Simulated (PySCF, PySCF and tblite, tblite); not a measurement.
# C6H12O2: conformers and averaged spectra, part 4 of 4

PySCF and tblite. Atoms count from 0. Earlier steps stand in the parts before.

## (16) Single-point energy, conformer 2: revPBE/cc-pVDZ

What the job is given:

```
{"job": {"xc": "revPBE", "basis": "cc-pVDZ", "kind": "sp"}, "charge": 0, "multiplicity": 1}
C     -1.173961     1.293609     0.183345
C     -0.912676     0.201899    -0.850597
C     -1.948110    -0.915141    -0.758679
C      0.512146    -0.364753    -0.736959
C      0.917779    -0.892241     0.659113
O      1.811072     0.082367     1.151570
C      2.428931     0.600355     0.015778
O      1.457148     0.670711    -0.987950
H     -2.126656     1.776855    -0.019383
H     -1.204510     0.885684     1.190602
H     -0.387837     2.042309     0.136001
H     -0.969973     0.655988    -1.845696
H     -1.764672    -1.675627    -1.514381
H     -1.921957    -1.390326     0.219315
H     -2.944682    -0.509965    -0.914491
H      0.639443    -1.155579    -1.491458
H      0.088711    -0.976183     1.358697
H      1.422727    -1.864236     0.570267
H      2.809206     1.602091     0.230898
H      3.262723    -0.057137    -0.308630
```

Standard output:

```text
coarse grid: 16128 points
cycle   1  E = -385.9991459011  dE =  8.841e-01  |g| = 8.683e-01  |ddm| = 8.359e+00
cycle   2  E = -385.6708721527  dE =  3.283e-01  |g| = 1.533e+00  |ddm| = 3.648e+00
cycle   3  E = -386.1570063546  dE = -4.861e-01  |g| = 1.569e-01  |ddm| = 2.283e+00
cycle   4  E = -386.1615643700  dE = -4.558e-03  |g| = 6.544e-02  |ddm| = 3.169e-01
cycle   5  E = -386.1625580988  dE = -9.937e-04  |g| = 1.433e-02  |ddm| = 1.167e-01
cycle   6  E = -386.1626002840  dE = -4.219e-05  |g| = 5.599e-03  |ddm| = 2.730e-02
cycle   7  E = -386.1626070484  dE = -6.764e-06  |g| = 1.209e-03  |ddm| = 9.051e-03
final grid: 154128 points
cycle   8  E = -386.1805977626  dE = -2.776e-05  |g| = 2.463e-02  |ddm| = 1.244e-01
cycle   9  E = -386.1803063691  dE =  2.914e-04  |g| = 4.502e-02  |ddm| = 9.698e-02
cycle  10  E = -386.1807267862  dE = -4.204e-04  |g| = 3.690e-03  |ddm| = 6.059e-02
cycle  11  E = -386.1807299307  dE = -3.144e-06  |g| = 5.304e-04  |ddm| = 6.572e-03
cycle  12  E = -386.1807299940  dE = -6.337e-08  |g| = 9.654e-05  |ddm| = 9.064e-04
cycle  13  E = -386.1807299960  dE = -2.001e-09  |g| = 3.904e-05  |ddm| = 2.105e-04
cycle  14  E = -386.1807299964  dE = -3.474e-10  |g| = 1.016e-05  |ddm| = 7.310e-05
converged SCF energy = -386.1807299964
```

Run time: 28 s. Hardware: 1 thread of Arm Neoverse V1, shared host; peak memory 0.48 GiB.

In short: HOMO -5.58 eV, LUMO 0.99 eV; dipole 1.08 D.

## (17) Shieldings, conformer 3: CAM-B3LYP/cc-pVDZ

What the job is given:

```
{"job": {"xc": "CAM-B3LYP", "basis": "cc-pVDZ", "kind": "nmr", "pop": false}, "charge": 0, "multiplicity": 1}
C     -1.868440    -0.962341    -0.926417
C     -1.059245    -0.280616     0.174283
C     -1.209233     1.235573     0.084367
C      0.416629    -0.701851     0.061681
C      1.312806    -0.174977     1.203741
O      2.000317     0.909411     0.621213
C      2.163717     0.543002    -0.712404
O      1.009788    -0.146484    -1.106937
H     -2.908285    -0.647927    -0.881746
H     -1.460324    -0.694481    -1.897407
H     -1.828848    -2.044292    -0.820351
H     -1.418565    -0.627092     1.150401
H     -0.617708     1.736370     0.846446
H     -0.874016     1.578123    -0.891258
H     -2.251579     1.516823     0.213732
H      0.471821    -1.797942     0.002104
H      0.755917     0.191124     2.064646
H      2.023316    -0.949187     1.526035
H      2.286364     1.441599    -1.323462
H      3.050420    -0.114156    -0.830982
```

Standard output:

```text
coarse grid: 16128 points
cycle   1  E = -385.9666185928  dE =  1.389e+00  |g| = 8.047e-01  |ddm| = 7.822e+00
cycle   2  E = -385.9287335591  dE =  3.789e-02  |g| = 9.544e-01  |ddm| = 2.189e+00
cycle   3  E = -386.0920392107  dE = -1.633e-01  |g| = 5.582e-02  |ddm| = 1.156e+00
cycle   4  E = -386.0925769840  dE = -5.378e-04  |g| = 2.553e-02  |ddm| = 1.157e-01
cycle   5  E = -386.0927300791  dE = -1.531e-04  |g| = 6.074e-03  |ddm| = 5.312e-02
cycle   6  E = -386.0927383879  dE = -8.309e-06  |g| = 1.564e-03  |ddm| = 1.052e-02
final grid: 154128 points
cycle   7  E = -386.1154458082  dE = -2.875e-05  |g| = 4.693e-03  |ddm| = 4.202e-02
cycle   8  E = -386.1154462297  dE = -4.215e-07  |g| = 4.737e-03  |ddm| = 1.622e-02
cycle   9  E = -386.1154511747  dE = -4.945e-06  |g| = 5.481e-04  |ddm| = 7.366e-03
cycle  10  E = -386.1154512257  dE = -5.104e-08  |g| = 1.847e-04  |ddm| = 9.744e-04
cycle  11  E = -386.1154512326  dE = -6.862e-09  |g| = 3.937e-05  |ddm| = 3.087e-04
cycle  12  E = -386.1154512329  dE = -3.201e-10  |g| = 1.322e-05  |ddm| = 7.326e-05
converged SCF energy = -386.1154512329

GIAO shielding tensors (ppm)
atom      isotropic    diamagn.    paramagn.     s11        s22        s33       span
  0 C      175.394     245.440     -70.046    155.782    172.993    197.409     41.627
  1 C      159.198     245.669     -86.470    150.096    156.862    170.636     20.541
  2 C      182.164     246.991     -64.827    170.220    178.665    197.608     27.387
  3 C      117.011     248.496    -131.486     90.905    111.247    148.880     57.975
  4 C      128.133     250.486    -122.353     93.055    120.985    170.360     77.305
  5 O      267.704     396.223    -128.519    187.098    276.500    339.515    152.417
  6 C      103.120     244.559    -141.439     64.169    111.252    133.940     69.772
  7 O      273.778     395.588    -121.809    189.948    293.065    338.323    148.374
  8 H       30.933      29.184       1.749     26.426     28.962     37.410     10.984
  9 H       30.498      31.493      -0.995     26.416     30.130     34.948      8.532
 10 H       30.842      30.302       0.539     26.690     28.276     37.559     10.869
 11 H       30.462      33.115      -2.653     26.676     29.076     35.634      8.959
 12 H       30.820      33.029      -2.209     25.382     30.869     36.209     10.827
 13 H       30.779      32.988      -2.209     26.966     30.403     34.968      8.002
 14 H       31.149      30.211       0.938     26.594     28.910     37.944     11.350
 15 H       27.905      33.760      -5.855     24.565     26.790     32.360      7.795
 16 H       27.962      33.027      -5.064     24.838     27.381     31.667      6.829
 17 H       27.961      30.398      -2.437     22.841     26.832     34.211     11.369
 18 H       26.460      30.009      -3.550     22.681     24.826     31.872      9.191
 19 H       26.740      28.682      -1.941     21.209     25.359     33.652     12.443
```

Run time: 32 s. Hardware: 1 thread of Arm Neoverse V1, shared host; peak memory 1 GiB.

In short: HOMO -8.66 eV, LUMO 2.73 eV; dipole 1.16 D.

## (18) Single-point energy, conformer 3: revPBE/cc-pVDZ

Changed since step 17:

```diff
@@ -1,2 +1,2 @@
-{"job": {"xc": "CAM-B3LYP", "basis": "cc-pVDZ", "kind": "nmr", "pop": false}, "charge": 0, "multiplicity": 1}
+{"job": {"xc": "revPBE", "basis": "cc-pVDZ", "kind": "sp"}, "charge": 0, "multiplicity": 1}
 C     -1.868440    -0.962341    -0.926417
```

Standard output:

```text
coarse grid: 16128 points
cycle   1  E = -385.9984785482  dE =  8.887e-01  |g| = 8.701e-01  |ddm| = 8.359e+00
cycle   2  E = -385.6558816114  dE =  3.426e-01  |g| = 1.555e+00  |ddm| = 3.657e+00
cycle   3  E = -386.1572464624  dE = -5.014e-01  |g| = 1.553e-01  |ddm| = 2.298e+00
cycle   4  E = -386.1618197417  dE = -4.573e-03  |g| = 6.313e-02  |ddm| = 3.142e-01
cycle   5  E = -386.1627265493  dE = -9.068e-04  |g| = 1.563e-02  |ddm| = 1.155e-01
cycle   6  E = -386.1627738106  dE = -4.726e-05  |g| = 6.410e-03  |ddm| = 2.754e-02
cycle   7  E = -386.1627818702  dE = -8.060e-06  |g| = 1.404e-03  |ddm| = 9.326e-03
final grid: 154128 points
cycle   8  E = -386.1807215599  dE = -1.623e-05  |g| = 2.497e-02  |ddm| = 1.232e-01
cycle   9  E = -386.1804298027  dE =  2.918e-04  |g| = 4.528e-02  |ddm| = 9.736e-02
cycle  10  E = -386.1808537178  dE = -4.239e-04  |g| = 3.680e-03  |ddm| = 6.088e-02
cycle  11  E = -386.1808568383  dE = -3.121e-06  |g| = 4.814e-04  |ddm| = 6.280e-03
cycle  12  E = -386.1808568864  dE = -4.804e-08  |g| = 1.503e-04  |ddm| = 8.337e-04
cycle  13  E = -386.1808568905  dE = -4.116e-09  |g| = 5.367e-05  |ddm| = 2.529e-04
cycle  14  E = -386.1808568910  dE = -4.869e-10  |g| = 1.777e-05  |ddm| = 7.849e-05
converged SCF energy = -386.1808568910
```

It took 28 s on 1 thread of Arm Neoverse V1, shared host; peak memory 0.49 GiB.

This run: HOMO -5.57 eV, LUMO 1.08 eV; dipole 1.02 D.

## (19) Shieldings, conformer 4: CAM-B3LYP/cc-pVDZ

What the job is given:

```
{"job": {"xc": "CAM-B3LYP", "basis": "cc-pVDZ", "kind": "nmr", "pop": false}, "charge": 0, "multiplicity": 1}
C     -1.306118    -0.512882    -1.061221
C     -0.961012    -0.441076     0.424385
C     -1.750418     0.661027     1.125897
C      0.544970    -0.260010     0.678207
C      1.170947     1.041238     0.135098
O      2.429633     0.629391    -0.353230
C      2.221299    -0.666834    -0.818192
O      1.313384    -1.285192     0.053168
H     -1.133985     0.438940    -1.558795
H     -0.707064    -1.279918    -1.545553
H     -2.355744    -0.770131    -1.182001
H     -1.225254    -1.404667     0.872943
H     -2.817063     0.483688     1.013649
H     -1.516180     0.685699     2.187482
H     -1.518415     1.634248     0.699859
H      0.724569    -0.337411     1.760247
H      0.567861     1.461676    -0.679591
H      1.334619     1.796816     0.901768
H      1.809364    -0.651990    -1.848115
H      3.169458    -1.211932    -0.809043
```

Standard output:

```text
coarse grid: 16128 points
cycle   1  E = -385.9655826205  dE =  1.381e+00  |g| = 8.034e-01  |ddm| = 7.825e+00
cycle   2  E = -385.9315675509  dE =  3.402e-02  |g| = 9.445e-01  |ddm| = 2.193e+00
cycle   3  E = -386.0900612898  dE = -1.585e-01  |g| = 6.043e-02  |ddm| = 1.154e+00
cycle   4  E = -386.0906878291  dE = -6.265e-04  |g| = 2.847e-02  |ddm| = 1.282e-01
cycle   5  E = -386.0908857177  dE = -1.979e-04  |g| = 5.854e-03  |ddm| = 5.775e-02
cycle   6  E = -386.0908935205  dE = -7.803e-06  |g| = 1.632e-03  |ddm| = 1.049e-02
final grid: 154128 points
cycle   7  E = -386.1133802379  dE = -2.878e-05  |g| = 4.749e-03  |ddm| = 4.043e-02
cycle   8  E = -386.1133801850  dE =  5.290e-08  |g| = 5.038e-03  |ddm| = 1.604e-02
cycle   9  E = -386.1133855516  dE = -5.367e-06  |g| = 6.001e-04  |ddm| = 7.425e-03
cycle  10  E = -386.1133856171  dE = -6.552e-08  |g| = 1.662e-04  |ddm| = 1.056e-03
cycle  11  E = -386.1133856229  dE = -5.737e-09  |g| = 3.851e-05  |ddm| = 3.161e-04
cycle  12  E = -386.1133856232  dE = -3.248e-10  |g| = 1.394e-05  |ddm| = 7.323e-05
converged SCF energy = -386.1133856232

GIAO shielding tensors (ppm)
atom      isotropic    diamagn.    paramagn.     s11        s22        s33       span
  0 C      182.252     247.513     -65.261    172.647    177.556    196.551     23.904
  1 C      162.418     245.436     -83.018    152.800    162.750    171.703     18.903
  2 C      179.018     246.494     -67.476    167.278    171.555    198.221     30.943
  3 C      117.285     248.340    -131.056     82.007    109.660    160.187     78.180
  4 C      133.352     251.656    -118.304     96.449    120.397    183.211     86.762
  5 O      270.245     395.370    -125.125    182.364    281.960    346.412    164.048
  6 C      103.404     246.322    -142.918     67.591    109.071    133.550     65.960
  7 O      260.141     395.498    -135.357    166.612    276.479    337.333    170.722
  8 H       31.101      33.486      -2.384     27.143     30.294     35.866      8.723
  9 H       30.463      32.369      -1.906     25.194     30.117     36.078     10.885
 10 H       31.044      29.955       1.089     26.709     28.575     37.848     11.139
 11 H       29.652      31.848      -2.196     26.754     27.348     34.853      8.099
 12 H       30.828      29.193       1.635     26.506     28.458     37.522     11.016
 13 H       30.931      30.666       0.265     26.698     28.486     37.609     10.911
 14 H       31.481      32.563      -1.082     27.423     30.876     36.144      8.721
 15 H       27.689      33.064      -5.374     23.602     27.178     32.288      8.686
 16 H       28.091      35.075      -6.984     22.951     29.331     31.990      9.039
 17 H       27.817      31.605      -3.788     23.283     27.927     32.241      8.958
 18 H       26.848      32.067      -5.219     22.390     26.104     32.050      9.660
 19 H       26.516      28.023      -1.507     22.419     24.865     32.266      9.848
```

It took 32 s on 1 thread of Arm Neoverse V1, shared host; peak memory 1 GiB.

This run: HOMO -8.53 eV, LUMO 2.57 eV; dipole 1.45 D.

## (20) Single-point energy, conformer 4: revPBE/cc-pVDZ

Changed since step 19:

```diff
@@ -1,2 +1,2 @@
-{"job": {"xc": "CAM-B3LYP", "basis": "cc-pVDZ", "kind": "nmr", "pop": false}, "charge": 0, "multiplicity": 1}
+{"job": {"xc": "revPBE", "basis": "cc-pVDZ", "kind": "sp"}, "charge": 0, "multiplicity": 1}
 C     -1.306118    -0.512882    -1.061221
```

Standard output:

```text
coarse grid: 16128 points
cycle   1  E = -386.0001659963  dE =  8.811e-01  |g| = 8.643e-01  |ddm| = 8.363e+00
cycle   2  E = -385.6961332642  dE =  3.040e-01  |g| = 1.496e+00  |ddm| = 3.602e+00
cycle   3  E = -386.1561726933  dE = -4.600e-01  |g| = 1.572e-01  |ddm| = 2.236e+00
cycle   4  E = -386.1606633157  dE = -4.491e-03  |g| = 6.575e-02  |ddm| = 3.180e-01
cycle   5  E = -386.1616713707  dE = -1.008e-03  |g| = 1.365e-02  |ddm| = 1.144e-01
cycle   6  E = -386.1617056314  dE = -3.426e-05  |g| = 6.579e-03  |ddm| = 2.635e-02
cycle   7  E = -386.1617142844  dE = -8.653e-06  |g| = 1.300e-03  |ddm| = 9.567e-03
final grid: 154128 points
cycle   8  E = -386.1790926055  dE = -9.754e-06  |g| = 2.532e-02  |ddm| = 1.188e-01
cycle   9  E = -386.1787713640  dE =  3.212e-04  |g| = 4.703e-02  |ddm| = 9.911e-02
cycle  10  E = -386.1792274152  dE = -4.561e-04  |g| = 3.663e-03  |ddm| = 6.294e-02
cycle  11  E = -386.1792305521  dE = -3.137e-06  |g| = 4.879e-04  |ddm| = 6.543e-03
cycle  12  E = -386.1792306057  dE = -5.362e-08  |g| = 9.067e-05  |ddm| = 8.524e-04
cycle  13  E = -386.1792306076  dE = -1.965e-09  |g| = 2.994e-05  |ddm| = 2.026e-04
cycle  14  E = -386.1792306078  dE = -1.991e-10  |g| = 1.070e-05  |ddm| = 6.210e-05
converged SCF energy = -386.1792306078
```

Run time: 28 s. Hardware: 1 thread of Arm Neoverse V1, shared host; peak memory 0.48 GiB.

Key values: HOMO -5.45 eV, LUMO 0.95 eV; dipole 1.30 D.

## (21) The ensemble: properties at CAM-B3LYP/cc-pVDZ

What the job is given:

```
{"job": {"study": "conf", "smiles": "CC(C)[C@@H]1COCO1", "search": {"seed": 2997, "n_embed": 90, "ff_keep": 18, "window": 3.0, "nmax": 7, "temps": [220, 260, 298.15, 340, 380], "t_ref": 298.15, "order": 0.0005}, "level": {"nmr": {"xc": "CAM-B3LYP", "basis": "cc-pVDZ"}, "sp": {"xc": "revPBE", "basis": "cc-pVDZ"}, "change": "CAM-B3LYP/cc-pVDZ; energies revPBE/cc-pVDZ", "top": 4}, "kind": "conf"}, "charge": 0, "multiplicity": 1}
C     -1.868440    -0.962341    -0.926417
C     -1.059245    -0.280616     0.174283
C     -1.209233     1.235573     0.084367
C      0.416629    -0.701851     0.061681
C      1.312806    -0.174977     1.203741
O      2.000317     0.909411     0.621213
C      2.163717     0.543002    -0.712404
O      1.009788    -0.146484    -1.106937
H     -2.908285    -0.647927    -0.881746
H     -1.460324    -0.694481    -1.897407
H     -1.828848    -2.044292    -0.820351
H     -1.418565    -0.627092     1.150401
H     -0.617708     1.736370     0.846446
H     -0.874016     1.578123    -0.891258
H     -2.251579     1.516823     0.213732
H      0.471821    -1.797942     0.002104
H      0.755917     0.191124     2.064646
H      2.023316    -0.949187     1.526035
H      2.286364     1.441599    -1.323462
H      3.050420    -0.114156    -0.830982
```

Standard output:

```text
conformer  sym    E(xTB)   E(DFT)   G(298.15 K)  weight  dipole/D
    1     C1      0.000    0.422    0.171   0.2584    1.160
    2     C1      0.388    0.076    0.012   0.3375    1.081
    3     C1      0.337    0.000    0.000   0.3447    1.016
    4     C1      0.606    0.906    1.042   0.0594    1.305

mean shielding (ppm) by class
class atoms           220 K      260 K   298.15 K      340 K      380 K
  0 C  0            178.813    178.857    178.893    178.928    178.958
  1 C  1             160.21    160.209    160.212    160.218    160.224
  2 C  2            179.143    179.032    178.952    178.885    178.834
  3 C  3            116.092    116.031     115.99    115.956    115.933
  4 C  4            130.605    130.622    130.637    130.654    130.669
  5 O  5            269.364    269.547    269.683    269.801    269.892
  6 C  6            103.725     103.74    103.749    103.757    103.762
  7 O  7            261.341    260.881    260.548    260.266    260.053
  8 H  8,9,10        30.891     30.895     30.898     30.901     30.903
  9 H  11            30.201     30.194     30.188     30.182     30.177
 10 H  12,13,14      30.908     30.904     30.901       30.9     30.898
 11 H  15            27.996     28.004     28.009     28.014     28.016
 12 H  16             27.97     27.976     27.981     27.986      27.99
 13 H  17            28.038     28.033     28.028     28.023      28.02
 14 H  18            26.496     26.502     26.507     26.513     26.517
 15 H  19            26.799     26.798     26.796     26.795     26.793
```

Against the first level, at 298 K (shieldings, ppm; largest changes first):

| atoms | WP04/pcSseg-1 in tetrahydrofuran | CAM-B3LYP/cc-pVDZ | change |
| --- | --- | --- | --- |
| C6 | 72.8 | 103.7 | +31.0 |
| C4 | 102.0 | 130.6 | +28.6 |
| C3 | 87.9 | 116.0 | +28.1 |
| O7 | 232.5 | 260.5 | +28.1 |
| O5 | 244.6 | 269.7 | +25.1 |
| C1 | 135.4 | 160.2 | +24.8 |
| C2 | 155.2 | 179.0 | +23.8 |
| C0 | 155.8 | 178.9 | +23.1 |
| H8, H9, H10 | 31.06 | 30.90 | -0.16 |
| H18 | 26.67 | 26.51 | -0.16 |

Weights: from B3LYP/def2-SVP in tetrahydrofuran energies 1: 31 %, 2: 35 %, 3: 26 %, 4: 8 %; from revPBE/cc-pVDZ energies 1: 26 %, 2: 34 %, 3: 34 %, 4: 6 % (with a dispersion term where the level has one and the same thermal terms, so they don't follow from the SCF energies alone).

## (22) Results

This closing draws on all 4 parts.

| quantity | value |
| --- | --- |
| conformers | 4; the first in weight is no. 2 (C1), 35 % at 298 K |
| root-mean-square dipole | 1.70 D |
| averaged ¹³C shifts (WP04/pcSseg-1 in tetrahydrofuran) | 103.0, 87.9, 73.8, 40.4, 20.6, 20.0 ppm |
| averaged ¹H shifts (WP04/pcSseg-1 in tetrahydrofuran) | 5.31, 5.06, 4.00, 3.96, 3.89, 1.68, 0.94, 0.92 ppm |

**Reading.** At 298 K conformer 2 holds 35 % of the ensemble (39 % at 220 K, 33 % at 380 K). xTB puts no. 1 lowest, DFT no. 2. Among conformers over 5 %, C0 differs by 6.4 ppm, while the average moves by 0.0 ppm from 220 to 380 K. Going from WP04/pcSseg-1 in tetrahydrofuran to CAM-B3LYP/cc-pVDZ moves C6 most, by 31.0 ppm of raw shielding; the energies behind the two averages rank different conformers first.
